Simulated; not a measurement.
Debugging vertical spin-state energies of CH₆BOSb, SMILES C[B](O)[SbH2] (the DFT code, driven from Python).

Script `spin.py`:
```python
"""Vertical spin-state energies of CH6BOSb."""

import logging
import sys

import dft as az

logging.basicConfig(stream=sys.stdout, format="%(levelname)s %(message)s")
logger = logging.getLogger("ch6bosb")
logger.setLevel(logging.INFO)

geometry_ang = [
    ("C", (-0.8372, -0.06, -0.8305)),
    ("B", (0.3483, -0.5374, 0.0033)),
    ("O", (0.7367, -1.9297, -0.0965)),
    ("Sb", (1.541, 0.8908, 1.3229)),
    ("H", (-1.3103, -0.8552, -1.4563)),
    ("H", (-1.6619, 0.3961, -0.1567)),
    ("H", (-0.5252, 0.7951, -1.5214)),
    ("H", (0.298, -2.3721, 0.6256)),
    ("H", (-0.0321, 1.5256, 2.0359)),
    ("H", (1.5257, 2.0957, 0.0766)),
]
mol = az.Crystal.molecule()
for symbol, xyz in geometry_ang:
    mol = mol.atom(symbol, xyz)

setup = (
    mol.calculation()
    .basis(gaussian="def2-SVP")
    .functional("cam_b3lyp")
    .occupations("fermi_dirac", width=0.1)
)
found = {}
for unpaired in [0, 2]:
    summary = setup.spin("collinear", total=unpaired).run(threads=1).report
    s = unpaired / 2
    found[unpaired] = summary["free_energy_ev"]
    logger.info(f"2S+1 = {unpaired + 1}: E = {found[unpaired]:.5f} eV, <S^2> = {abs(summary['mean_field']['state']['spin_squared']):.3f} (pure state {s * (s + 1):.2f})")
lowest = min(found, key=found.get)
for unpaired, e in found.items():
    logger.info(f"multiplicity {unpaired + 1}: {(e - found[lowest]):.3f} eV above the lowest")
```

```console
$ python spin.py
Traceback (most recent call last):
  File "spin.py", line 36, in <module>
    summary = setup.spin("collinear", total=unpaired).run(threads=1).report
              ~~~~~~~~~~~~~~~~~~~~~~~~~~~~~~~~~~~~~~~~~~~^^^^^^^^^^^
  ...
dft.RefusalError: invalid value for `basis.gaussian`: such a run doesn't read scf.occupations; remove what it names
$ echo $?
1
```
(Library frames cut from the traceback.)

Why does it end like this?

The fault: in this program a Gaussian-basis run takes no smearing. The change:

```diff
--- before
+++ after
@@ -31,3 +31,2 @@
     .functional("cam_b3lyp")
-    .occupations("fermi_dirac", width=0.1)
 )
```

The mended script runs so:

Output of `python spin.py`:
```text
INFO 2S+1 = 1: E = -10390.67426 eV, <S^2> = 0.000 (pure state 0.00)
INFO 2S+1 = 3: E = -10387.19703 eV, <S^2> = 2.011 (pure state 2.00)
INFO multiplicity 1: 0.000 eV above the lowest
INFO multiplicity 3: 3.477 eV above the lowest
```

Total energies depend on the basis set; only differences at equal settings carry meaning. The geometry is a force-field or estimated start, not a minimum of this method, and the basis set is short of its limit. All parts are taken at fixed geometry, without zero-point energy. def2 sets replace the cores of elements past krypton by effective core potentials. Spin-orbit coupling, which mixes and shifts the spin states of heavy atoms, is left out. Wall time of the script: 17 s on 1 thread of Arm Neoverse V1, with other jobs on the host, peak memory 0.37 GiB.
